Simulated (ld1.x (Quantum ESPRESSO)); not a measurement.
**A PAW potential for tellurium, from input to tests**

Do these settings give a usable potential? It is generated, then checked for transferability, scattering, ghosts and hardness.

Method: ld1.x (Quantum ESPRESSO) 7.5, PBE, scalar-relativistic.

## 1. Settings

The settings as typed:

```json
{
 "element": "tellurium (Te, Z = 52)",
 "type": "PAW",
 "frozen core": "[Ar] 3d10",
 "valence charge": "24",
 "reference configuration": "4s2 4p6 4d10 5s2 5p4",
 "partial waves": "4s (bound): rcut 1.30, rcutus 1.45 bohr; 5s (bound): rcut 1.30, rcutus 1.45 bohr; 4p (bound): rcut 1.15, rcutus 1.45 bohr; 5p (bound): rcut 1.15, rcutus 1.45 bohr; 4d (bound): rcut 1.00, rcutus 1.35 bohr; 4d channel at 0.9 Ry: rcut 1.00, rcutus 1.35 bohr",
 "local potential": "all-electron potential smoothed inside 1.05 bohr (lloc = -2)",
 "core correction": "Bessel-smoothed model core inside 0.70 bohr",
 "augmentation charge": "BESSEL, radius 0.75 bohr"
}
```

The nodes and maxima of the atom's own shells, from an earlier all-electron run, set the scale for the radii.

All-electron outer shells of the reference configuration (PBE, scalar-relativistic, ld1.x):

```csv
shell,level (eV),outermost node (bohr),outermost maximum (bohr)
3p,-803.91,0.13,0.29
3d,-560.05,–,0.24
4s,-164.39,0.38,0.70
4p,-114.41,0.38,0.74
4d,-41.65,0.36,0.81
5s,-15.11,0.91,1.80
5p,-5.95,1.00,2.17
```

## 2. Generating the potential

Te.in reads:

```
 &input
   title='Te', zed=52., rel=1, dft='PBE', iswitch=3,
   config='[Kr] 4d10 5s2 5p4',
   nld=3, rlderiv=1.60, eminld=-14.0, emaxld=5.0, deld=0.04
 /
 &inputp
   pseudotype=3, lpaw=.true., tm=.true., lloc=-2, rcloc=1.05,
   nlcc=.true., new_core_ps=.true., rcore=0.70,
   which_augfun='BESSEL', rmatch_augfun=0.75,
   file_pseudopw='Te.UPF', file_wfcaegen='ae.wfc', file_wfcncgen='nc.wfc', file_beta='beta', file_chi='chi', file_wfcusgen='us.wfc'
 /
6
4S  1  0   2.00   0.00  1.30  1.45  0.0
5S  2  0   2.00   0.00  1.30  1.45  0.0
4P  2  1   6.00   0.00  1.15  1.45  0.0
5P  3  1   4.00   0.00  1.15  1.45  0.0
4D  3  2  10.00   0.00  1.00  1.35  0.0
4D  3  2   0.00   0.90  1.00  1.35  0.0
 &test
   configts(1)='4s2 4p6 4d10 5s2 5p4'
 /
```

Command:

```
$ ld1.x < Te.in > Te.out
```

The output, Te.out (without the banner and most projector matrices):

```text
     Program LD1 v.7.5
     --------------------------- All-electron run ----------------------------

     Te
     scalar relativistic calculation

     atomic number is 52.00
     dft =PBE   lsd =0 sic =0 latt =0  beta=0.20 tr2=1.0E-14
     Exchange-correlation= PBE
                           (   1   4   3   4   0   0   0)
     mesh =1245 r(mesh) =  99.36066 a.u. xmin = -7.00 dx = 0.01250
     1 Ry =  13.60569312 eV, c = 137.03599908

     n l     nl                  e(Ry)          e(Ha)          e(eV)
     1 0     1S 1( 2.00)     -2324.7109     -1162.3555    -31629.3034
     2 0     2S 1( 2.00)      -356.4935      -178.2468     -4850.3414
     2 1     2P 1( 6.00)      -320.0125      -160.0062     -4353.9918
     3 0     3S 1( 2.00)       -70.9437       -35.4718      -965.2379
     3 1     3P 1( 6.00)       -59.0864       -29.5432      -803.9118
     4 0     4S 1( 2.00)       -12.0823        -6.0411      -164.3877
     4 1     4P 1( 6.00)        -8.4089        -4.2045      -114.4091
     3 2     3D 1(10.00)       -41.1631       -20.5816      -560.0531
     4 2     4D 1(10.00)        -3.0615        -1.5307       -41.6533
     5 0     5S 1( 2.00)        -1.1104        -0.5552       -15.1083
     5 1     5P 1( 4.00)        -0.4375        -0.2188        -5.9531

     final scf error:  2.9E-15 reached in  25 iterations

     Etot =  -13588.969734 Ry,   -6794.484867 Ha, -184887.352059 eV

     Ekin =   14238.138353 Ry,    7119.069177 Ha,  193719.741078 eV
     Encl =  -32872.472217 Ry,  -16436.236108 Ha, -447252.769178 eV
     Eh   =    5396.402958 Ry,    2698.201479 Ha,   73421.802621 eV
     Exc  =    -351.038829 Ry,    -175.519414 Ha,   -4776.126579 eV

     normalization and overlap integrals

     s(1S/1S) =  1.000000  <r> =   0.0278  <r2> =    0.0010  r(max) =   0.0178
     s(2S/2S) =  1.000000  <r> =   0.1198  <r2> =    0.0169  r(max) =   0.1014
     s(2P/2P) =  1.000000  <r> =   0.1048  <r2> =    0.0134  r(max) =   0.0810
     s(3S/3S) =  1.000000  <r> =   0.3221  <r2> =    0.1186  r(max) =   0.2934
     s(3P/3P) =  1.000000  <r> =   0.3202  <r2> =    0.1189  r(max) =   0.2861
     s(4S/4S) =  1.000000  <r> =   0.7646  <r2> =    0.6608  r(max) =   0.7038
     s(4P/4P) =  1.000000  <r> =   0.8211  <r2> =    0.7688  r(max) =   0.7399
     s(3D/3D) =  1.000000  <r> =   0.2968  <r2> =    0.1043  r(max) =   0.2372
     s(4D/4D) =  1.000000  <r> =   0.9718  <r2> =    1.1108  r(max) =   0.8076
     s(5S/5S) =  1.000000  <r> =   2.0856  <r2> =    4.9430  r(max) =   1.7972
     s(5P/5P) =  1.000000  <r> =   2.6718  <r2> =    8.2888  r(max) =   2.1679

     ------------------------ End of All-electron run ------------------------

     --------------------- Generating PAW atomic setup --------------------

      Generating local potential from pseudized AE potential:
      Matching radius rcloc =   1.0500
      Enforcing V''(0)=0 (lloc=-2)

      Local pseudo, rcloc= 1.050 Estimated cut-off energy=    28.60 Ry

      Computing core charge for nlcc:

       r > 0.70 : true rho core
      Core charge pseudized with two Bessel functions
      Integrated core pseudo-charge :   6.05
      Wfc-us  4S rcutus= 1.453  Estimated cut-off energy=    27.42 Ry
      Wfc-us  5S rcutus= 1.453  Estimated cut-off energy=    56.04 Ry
      Wfc-us  4P rcutus= 1.453  Estimated cut-off energy=    41.56 Ry
      Wfc-us  5P rcutus= 1.453  Estimated cut-off energy=    77.88 Ry
      Wfc-us  4D rcutus= 1.348  Estimated cut-off energy=    65.32 Ry
      Wfc-us  4D rcutus= 1.348  Estimated cut-off energy=   107.90 Ry

     Required augmentation: BESSEL   radius:    0.750000
     Suggested rho cutoff for augmentation: 172.52 Ry

     Estimated PAW energy = -836.067913 Ryd

     The PAW screened D coefficients
     5.60351     9.52405     0.00000     0.00000     0.00000     0.00000
     9.52405     7.07852     0.00000     0.00000     0.00000     0.00000
     0.00000     0.00000    -2.53625     2.58188     0.00000     0.00000
     0.00000     0.00000     2.58188     1.06319     0.00000     0.00000
     0.00000     0.00000     0.00000     0.00000    -1.87695    -0.88699
     0.00000     0.00000     0.00000     0.00000    -0.88699    -1.49855

     The PAW descreened D coefficients (US)
     3.39935    -3.16086     0.00000     0.00000     0.00000     0.00000
    -3.16086    -5.82855     0.00000     0.00000     0.00000     0.00000
     0.00000     0.00000     6.37722    -4.53143     0.00000     0.00000
     0.00000     0.00000    -4.53143    -7.81854     0.00000     0.00000
     0.00000     0.00000     0.00000     0.00000     4.62958     0.10573
     0.00000     0.00000     0.00000     0.00000     0.10573    -3.89973

     ------------------- End of pseudopotential generation -------------------

     [... the all-electron block is printed once more ...]


     Computing logarithmic derivative in   1.59604
     Computing logarithmic derivative in   1.59604
     Computing the partial wave expansion
     R is outside the sphere for l=    0 j= 0.00
     R is outside the sphere for l=    0 j= 0.00
     R is outside the sphere for l=    1 j= 0.00
     R is outside the sphere for l=    1 j= 0.00
     R is outside the sphere for l=    2 j= 0.00
     R is outside the sphere for l=    2 j= 0.00

     ---------------------- Testing the pseudopotential ----------------------

     Te
     scalar relativistic calculation

     atomic number is 52.00   valence charge is 24.00
     dft = SLA  PW   PBX  PBC   lsd =0 sic =0 latt =0  beta=0.20 tr2=1.0E-14
     mesh =1245 r(mesh) =  99.36066 xmin = -7.00 dx = 0.01250

     n l     nl             e AE (Ry)        e PS (Ry)    De AE-PS (Ry)
     1 0     4S   1( 2.00)      -12.08227      -12.08168       -0.00059
     2 1     4P   1( 6.00)       -8.40892       -8.40832       -0.00060
     3 2     4D   1(10.00)       -3.06146       -3.06098       -0.00048
     2 0     5S   1( 2.00)       -1.11044       -1.11037       -0.00006
     3 1     5P   1( 4.00)       -0.43754       -0.43753       -0.00002

     eps = 5.0E-15  iter = 13

     Etot =  -13588.969734 Ry,   -6794.484867 Ha, -184887.352059 eV
     Etotps =  -836.067881 Ry,    -418.033940 Ha,  -11375.283016 eV

     Ekin =     690.331479 Ry,     345.165740 Ha,    9392.438263 eV
     Encl =   -1616.140871 Ry,    -808.070435 Ha,  -21988.716730 eV
     Ehrt =     440.782165 Ry,     220.391082 Ha,    5997.146866 eV
     Ecxc =    -351.040654 Ry,    -175.520327 Ha,   -4776.151415 eV
     (Ecc =     -20.000583 Ry,     -10.000291 Ha,    -272.121789 eV)

     ---------------------- End of pseudopotential test ----------------------
```

Wall time 7 s (1 thread of AMD EPYC 7R43, shared host). This counts the later configuration tests of the new file too.

All-electron and pseudo partial waves u(r) = r·R(r), from the program's wave files:

| r (bohr) | 4s AE | 4s PS |
| --- | --- | --- |
| 0.072 | 0.4918 | 0.2400 |
| 0.145 | -0.0830 | 0.4739 |
| 0.217 | -0.7151 | 0.6863 |
| 0.290 | -0.6466 | 0.8753 |
| 0.362 | -0.1561 | 1.0293 |
| 0.435 | 0.4213 | 1.1480 |
| 0.507 | 0.8837 | 1.2258 |
| 0.580 | 1.1848 | 1.2644 |
| 0.652 | 1.3252 | 1.2645 |
| 0.725 | 1.3440 | 1.2296 |
| 0.798 | 1.2796 | 1.1647 |
| 0.870 | 1.1682 | 1.0776 |
| 0.942 | 1.0347 | 0.9742 |
| 1.015 | 0.8940 | 0.8601 |
| 1.088 | 0.7589 | 0.7434 |
| 1.160 | 0.6369 | 0.6317 |
| 1.232 | 0.5289 | 0.5280 |
| 1.305 | 0.4342 | 0.4344 |
| 1.378 | 0.3538 | 0.3539 |
| 1.450 | 0.2875 | 0.2875 |
| 1.522 | 0.2325 | 0.2325 |
| 1.595 | 0.1867 | 0.1867 |
| 1.668 | 0.1493 | 0.1493 |
| 1.740 | 0.1196 | 0.1196 |
| 1.812 | 0.0954 | 0.0954 |
| 1.885 | 0.0758 | 0.0758 |

## 3. Testing the new file in other configurations

Te.test.in reads:

```
 &input
   title='Te', zed=52., rel=1, dft='PBE', iswitch=2,
   config='[Kr] 4d10 5s2 5p4'
 /
 &test
   file_pseudo='Te.UPF', nconf=8,
   configts(1)='4s2 4p6 4d10 5s2 5p4',
   configts(2)='4s2 4p6 4d10 5s2 5p3',
   configts(3)='4s2 4p6 4d10 5s2 5p2',
   configts(4)='4s2 4p6 4d10 5s2 5p1',
   configts(5)='4s1 4p6 4d10 5s2 5p4',
   configts(6)='4s2 4p6 4d10 5s2 5p4.3',
   configts(7)='4s2 4p6 4d9 5s2 5p5',
   configts(8)='4s2 4p6 4d10 5s2 5p3.5'
 /
```

Command:

```
$ ld1.x < Te.test.in > Te.test.out
```

Te.test.out, the pseudopotential blocks:

```text
     ---------------------- Testing the pseudopotential ----------------------

     Te
     scalar relativistic calculation

     atomic number is 52.00   valence charge is 24.00
     dft =SLA  PW   PBX  PBC   lsd =0 sic =0 latt =0  beta=0.20 tr2=1.0E-14
     mesh =1245 r(mesh) =  99.36066 xmin = -7.00 dx = 0.01250

     n l     nl             e AE (Ry)        e PS (Ry)    De AE-PS (Ry)
     1 0     4S   1( 2.00)      -12.08227      -12.08168       -0.00059
     2 1     4P   1( 6.00)       -8.40892       -8.40832       -0.00060
     3 2     4D   1(10.00)       -3.06146       -3.06098       -0.00048
     2 0     5S   1( 2.00)       -1.11044       -1.11037       -0.00006
     3 1     5P   1( 4.00)       -0.43754       -0.43753       -0.00002

     eps = 4.2E-15  iter = 13

     Etot =  -13588.969734 Ry,   -6794.484867 Ha, -184887.352059 eV
     Etotps =  -836.067881 Ry,    -418.033941 Ha,  -11375.283020 eV

     Ekin =     690.331479 Ry,     345.165740 Ha,    9392.438263 eV
     Encl =   -1616.140871 Ry,    -808.070436 Ha,  -21988.716736 eV
     Ehrt =     440.782165 Ry,     220.391082 Ha,    5997.146868 eV
     Ecxc =    -351.040654 Ry,    -175.520327 Ha,   -4776.151415 eV
     (Ecc =     -20.000583 Ry,     -10.000291 Ha,    -272.121789 eV)

     ---------------------- End of pseudopotential test ----------------------

     ---------------------- Testing the pseudopotential ----------------------

     Te
     scalar relativistic calculation

     atomic number is 52.00   valence charge is 24.00
     dft =SLA  PW   PBX  PBC   lsd =0 sic =0 latt =0  beta=0.20 tr2=1.0E-14
     mesh =1245 r(mesh) =  99.36066 xmin = -7.00 dx = 0.01250

     n l     nl             e AE (Ry)        e PS (Ry)    De AE-PS (Ry)
     1 0     4S   1( 2.00)      -12.74770      -12.75624        0.00854  !
     2 1     4P   1( 6.00)       -9.07404       -9.08292        0.00888  !
     3 2     4D   1(10.00)       -3.72467       -3.73147        0.00679  !
     2 0     5S   1( 2.00)       -1.72300       -1.72420        0.00120
     3 1     5P   1( 3.00)       -1.00564       -1.00460       -0.00104

     eps = 9.5E-15  iter = 16

     Etot =  -13588.254684 Ry,   -6794.127342 Ha, -184877.623306 eV
     Etotps =  -835.353040 Ry,    -417.676520 Ha,  -11365.557118 eV
     dEtot_ae =       0.715050 Ry
     dEtot_ps =       0.714841 Ry,   Delta E=       0.000210 Ry

     Ekin =     688.873839 Ry,     344.436920 Ha,    9372.606056 eV
     Encl =   -1599.063093 Ry,    -799.531547 Ha,  -21756.361730 eV
     Ehrt =     425.313280 Ry,     212.656640 Ha,    5786.681967 eV
     Ecxc =    -350.477066 Ry,    -175.238533 Ha,   -4768.483411 eV
     (Ecc =     -20.000583 Ry,     -10.000291 Ha,    -272.121789 eV)

     ---------------------- End of pseudopotential test ----------------------

     ---------------------- Testing the pseudopotential ----------------------

     Te
     scalar relativistic calculation

     atomic number is 52.00   valence charge is 24.00
     dft =SLA  PW   PBX  PBC   lsd =0 sic =0 latt =0  beta=0.20 tr2=1.0E-14
     mesh =1245 r(mesh) =  99.36066 xmin = -7.00 dx = 0.01250

     n l     nl             e AE (Ry)        e PS (Ry)    De AE-PS (Ry)
     1 0     4S   1( 2.00)      -13.51021      -13.53169        0.02148  !
     2 1     4P   1( 6.00)       -9.83581       -9.85806        0.02225  !
     3 2     4D   1(10.00)       -4.48250       -4.49913        0.01664  !
     2 0     5S   1( 2.00)       -2.40445       -2.40708        0.00263
     3 1     5P   1( 2.00)       -1.63930       -1.63480       -0.00450

     eps = 4.7E-15  iter = 21

     Etot =  -13586.937253 Ry,   -6793.468626 Ha, -184859.698744 eV
     Etotps =  -834.037790 Ry,    -417.018895 Ha,  -11347.662227 eV
     dEtot_ae =       2.032481 Ry
     dEtot_ps =       2.030091 Ry,   Delta E=       0.002390 Ry

     Ekin =     686.362147 Ry,     343.181073 Ha,    9338.432741 eV
     Encl =   -1578.900400 Ry,    -789.450200 Ha,  -21482.034319 eV
     Ehrt =     408.314015 Ry,     204.157008 Ha,    5555.395187 eV
     Ecxc =    -349.813552 Ry,    -174.906776 Ha,   -4759.455835 eV
     (Ecc =     -20.000583 Ry,     -10.000291 Ha,    -272.121789 eV)

     ---------------------- End of pseudopotential test ----------------------

     ---------------------- Testing the pseudopotential ----------------------

     Te
     scalar relativistic calculation

     atomic number is 52.00   valence charge is 24.00
     dft =SLA  PW   PBX  PBC   lsd =0 sic =0 latt =0  beta=0.20 tr2=1.0E-14
     mesh =1245 r(mesh) =  99.36066 xmin = -7.00 dx = 0.01250

     n l     nl             e AE (Ry)        e PS (Ry)    De AE-PS (Ry)
     1 0     4S   1( 2.00)      -14.35215      -14.38742        0.03527  !
     2 1     4P   1( 6.00)      -10.67646      -10.71275        0.03630  !
     3 2     4D   1(10.00)       -5.31680       -5.34308        0.02629  !
     2 0     5S   1( 2.00)       -3.13782       -3.14191        0.00409
     3 1     5P   1( 1.00)       -2.32305       -2.31126       -0.01178  !

     eps = 4.2E-15  iter = 20

     Etot =  -13584.960316 Ry,   -6792.480158 Ha, -184832.801151 eV
     Etotps =  -832.068097 Ry,    -416.034049 Ha,  -11320.863191 eV
     dEtot_ae =       4.009418 Ry
     dEtot_ps =       3.999784 Ry,   Delta E=       0.009634 Ry

     Ekin =     682.915519 Ry,     341.457759 Ha,    9291.538975 eV
     Encl =   -1556.253768 Ry,    -778.126884 Ha,  -21173.911187 eV
     Ehrt =     390.356386 Ry,     195.178193 Ha,    5311.069191 eV
     Ecxc =    -349.086234 Ry,    -174.543117 Ha,   -4749.560170 eV
     (Ecc =     -20.000583 Ry,     -10.000291 Ha,    -272.121789 eV)

     ---------------------- End of pseudopotential test ----------------------
```

4 tests gave no usable energy difference (4s1 4p6 4d10 5s2 5p4; 4s2 4p6 4d10 5s2 5p4.3; 4s2 4p6 4d9 5s2 5p5; 4s2 4p6 4d10 5s2 5p3.5); the test run stopped with "negative rho".

Energies count from the reference configuration 4s2 4p6 4d10 5s2 5p4; the error is all-electron less pseudo. The frozen-core shift comes from a second all-electron run, not shown, with the core orbitals held at their reference shape; it is that run's ΔE less the relaxed one.

```csv
valence configuration,charge,ΔE all-electron (eV),error AE − PS (meV),frozen-core shift (meV)
4s2 4p6 4d10 5s2 5p3,+1,9.729,+2.9,+1.5
4s2 4p6 4d10 5s2 5p2,+2,27.653,+33,+4.6
4s2 4p6 4d10 5s2 5p1,+3,54.551,+131,+9.5
```

## 4. Does it scatter like the atom?

Taken from the files of the generation run. The phase is arctan(r·u′/u) with u = r·R, unwrapped, with energies in Ry. A pole is an energy at which the radial function vanishes at the test radius. The pseudo phase is shifted by a multiple of π to meet the all-electron one at the reference energy. Levels narrower than the energy grid can be missing from the poles. Left out: p, where the overlap operator is not positive , so their phases aren't trusted. The last column is the largest difference on the grid between −1 and +1 Ry.

| channel | radius (bohr) | reference (Ry) | poles AE | poles PS | window around the reference with phases within 0.05 rad (Ry) | largest difference near zero (rad) |
| --- | --- | --- | --- | --- | --- | --- |
| s | 1.60 | -1.11 | -11.86 | -11.86 | the whole range | 0.007 |
| d | 1.60 | -3.06 | -2.09 | -2.09 | the whole range | 0.000 |

Phases (rad) along the scan:

| E (Ry) | s AE | s PS | d AE | d PS |
| --- | --- | --- | --- | --- |
| -14.00 | 1.337 | 1.336 | 1.393 | 1.393 |
| -13.04 | 1.264 | 1.263 | 1.385 | 1.385 |
| -12.08 | -1.371 | -1.370 | 1.376 | 1.376 |
| -11.12 | -1.707 | -1.707 | 1.366 | 1.365 |
| -10.16 | -1.753 | -1.753 | 1.353 | 1.353 |
| -9.20 | -1.780 | -1.781 | 1.337 | 1.337 |
| -8.24 | -1.805 | -1.806 | 1.317 | 1.316 |
| -7.28 | -1.831 | -1.832 | 1.288 | 1.288 |
| -6.32 | -1.862 | -1.863 | 1.244 | 1.243 |
| -5.36 | -1.901 | -1.902 | 1.161 | 1.160 |
| -4.40 | -1.955 | -1.956 | 0.922 | 0.921 |
| -3.44 | -2.033 | -2.034 | -0.604 | -0.604 |
| -2.48 | -2.159 | -2.159 | -1.482 | -1.482 |
| -1.52 | -2.389 | -2.389 | -1.650 | -1.650 |
| -0.56 | -2.850 | -2.851 | -1.733 | -1.733 |
| 0.40 | -3.555 | -3.560 | -1.797 | -1.797 |
| 1.36 | -4.064 | -4.072 | -1.863 | -1.863 |
| 2.32 | -4.319 | -4.329 | -1.946 | -1.946 |
| 3.28 | -4.456 | -4.468 | -2.069 | -2.071 |
| 4.24 | -4.541 | -4.554 | -2.286 | -2.293 |

## 5. Plane-wave convergence, by spherical Bessel functions

This step uses the generator's waves and projectors in a separate script. Basis: spherical Bessel functions vanishing at 20 bohr, q² up to the cutoff; potential fixed at the reference.

No cutoffs are read. The overlap operator is not positive in p (lowest eigenvalue -0.072), so the test is not defined there. The ghost test is not conclusive.

## 6. Summary of results

| quantity | value |
| --- | --- |
| cutoffs | not determined |
| bound ghosts | not determined |
| largest test error (AE − PS) | +131 meV, for 4s2 4p6 4d10 5s2 5p1 (4 tests unsolved) |
| largest phase difference near zero energy, channels read | 0.007 rad |
| lowest eigenvalue of the overlap (Bessel basis) | -0.072 (p) |

In words: The overlap operator is not positive definite in p, so a plane-wave run would break down once the basis is large enough. By total energies transferability is fair for so large an energy: the largest error is 131 meV on 54.6 eV, for 4s2 4p6 4d10 5s2 5p1. That test lies far up in energy; among those under 40 eV, nearer to bonding, the largest error is 33 meV. Freezing the core alone would shift it much less, so the error comes from the pseudisation. The test run broke off, so later configurations gave nothing; the verdict rests on few tests. No cutoffs are read. Ghosts could not be judged. Near zero energy the phases of the channels with partial waves that could be evaluated agree within 0.007 rad.
